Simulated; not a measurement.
# GaHF (SMILES [F][GaH]): U-r2SCAN0/STO-3G

What is the energy change on altering one bond length of GaHF at U-r2SCAN0/STO-3G? 

Program for the calculation: unnamed code.

129 further runs of the same task are left out: 80 that didn't finish, 49 set aside as unsound or not needed.

**1. The structure to begin with**

The species is GaHF (3 atoms), meant as a doublet with charge 0. SMILES: `[F][GaH]`. The shape is that of a PBE0-D4/def2-TZVP optimisation.

Bond lengths: F1–Ga2 1.767 Å, Ga2–H3 1.610 Å. Angles: F1–Ga2–H3 114.1°.

**2. The energy at U-r2SCAN0/STO-3G**

in.yaml

```yaml
crystal:
  periodic: [false, false, false]
  atoms:
    - {symbol: F, position_ang: [-1.252000, 0.451400, -0.644800]}
    - {symbol: Ga, position_ang: [0.292400, 0.469800, 0.214100]}
    - {symbol: H, position_ang: [0.948600, -0.985900, 0.417400]}
basis:
  gaussian:
    orbitals: STO-3G
accuracy: high
hamiltonian:
  xc: {name: r2SCAN0}
magnetization:
  spin_polarized: true
  initial_magnetization: 1
```

Run with:

```
$ dft run in.yaml --threads 1 --pin off --max-ram 2610MiB --events-out events.jsonl --progress --plain --runs-dir runs
```

The log of the run:

```text
Warning: RAYON_NUM_THREADS=1 ignored (pool sized by the plan → 1); use --threads N
Functional definition: r2SCAN0
  name "r2SCAN0"
  parameter a = 0.25
  parameter k0 = 0.174
  parameter k1 = 0.065
  parameter a1 = 4.9479
  exchange = (1 - a)*r2scan_x(k0 = k0, k1 = k1, a1 = a1) + a*exact_x
  correlation = r2scan_c
329 factors; integrals over basis functions are off by at most 3.1e-8 eV
mean field evaluation 1: about -54117.5720 eV, gradient 2.1e2 eV
mean field evaluation 2: about -54210.3403 eV, gradient 1.1e2 eV
mean field evaluation 4: about -54414.6707 eV, gradient 6.5e1 eV
mean field evaluation 8: about -54419.7256 eV, gradient 3.2e1 eV
mean field evaluation 16: about -54457.1473 eV, gradient 3.5e-2 eV
mean field evaluation 32: about -54457.0713 eV, gradient 1.1e-8 eV
mean field evaluation 64: about -54457.0513 eV, gradient 9.2e-1 eV
mean field -54457.07126805 eV, -2001.2604567722 hartree, gradient 5.0e-8 eV, S^2 0.752544; 6 other end points of the search recorded, 0 dependent functions left out
reference -54457.07126865 eV, -2001.2604567942 hartree; 21, 20 occupied and 3, 4 virtual orbitals, 329 factors
Total energy: -54457.07126865 eV, -2001.2604567942 hartree
```

Run time: 43 s. Hardware: 1 thread of Arm Neoverse N1, shared host; peak memory 0.2 GiB.

**3. The distorted shape at the same level**

job.yaml

```yaml
crystal:
  periodic: [false, false, false]
  atoms:
    - {symbol: F, position_ang: [-1.638118, 0.446800, -0.859535]}
    - {symbol: Ga, position_ang: [0.292400, 0.469800, 0.214100]}
    - {symbol: H, position_ang: [0.948600, -0.985900, 0.417400]}
basis:
  gaussian:
    orbitals: STO-3G
magnetization:
  spin_polarized: true
  initial_magnetization: 1
total_charge: 0
accuracy: high
hamiltonian:
  xc: {name: r2SCAN0}
```

Run with:

```
$ dft run job.yaml --threads 1 --pin off --max-ram 2610MiB --events-out events.jsonl --progress --plain --runs-dir runs
```

The log of the run:

```text
Warning: RAYON_NUM_THREADS=1 ignored (pool sized by the plan → 1); use --threads N
[... 8 set-up lines as earlier in the session ...]
316 factors; integrals over basis functions are off by at most 2.6e-8 eV
mean field evaluation 1: about -54080.5791 eV, gradient 1.8e2 eV
mean field evaluation 2: about -54157.5160 eV, gradient 4.5e1 eV
mean field evaluation 4: about -54179.1023 eV, gradient 1.2e2 eV
mean field evaluation 8: about -54447.9475 eV, gradient 2.3e1 eV
mean field evaluation 16: about -54455.2211 eV, gradient 9.5e-1 eV
mean field evaluation 32: about -54455.2639 eV, gradient 6.1e-6 eV
mean field evaluation 64: about -54454.8178 eV, gradient 1.2e0 eV
mean field evaluation 96: about -54455.0367 eV, gradient 1.9e0 eV
mean field -54455.26388903 eV, -2001.1940368185 hartree, gradient 3.6e-8 eV, S^2 0.754642; 8 other end points of the search recorded, 0 dependent functions left out
reference -54455.26388962 eV, -2001.1940368399 hartree; 21, 20 occupied and 3, 4 virtual orbitals, 316 factors
Total energy: -54455.26388962 eV, -2001.1940368399 hartree
```

Wall time 53 s (1 thread of Arm Neoverse N1, shared host); peak memory 0.2 GiB.

**4. Results**

Level: U-r2SCAN0/STO-3G.

```
                                                          quantity           value
                                         first shape: total energy  -2001.26046 Eh
                                                 first shape: ⟨S²⟩           0.753
                                     distorted shape: total energy  -2001.19404 Eh
                                             distorted shape: ⟨S²⟩           0.755
energy change with the F1–Ga2 bond stretched from 1.767 to 2.209 Å        1.807 eV
```

With the F1–Ga2 bond stretched from 1.767 to 2.209 Å the energy rises by 1.81 eV (174 kJ/mol). The first shape isn't relaxed at this level, so the change isn't measured from a minimum. The minimal basis adds a large error of its own.
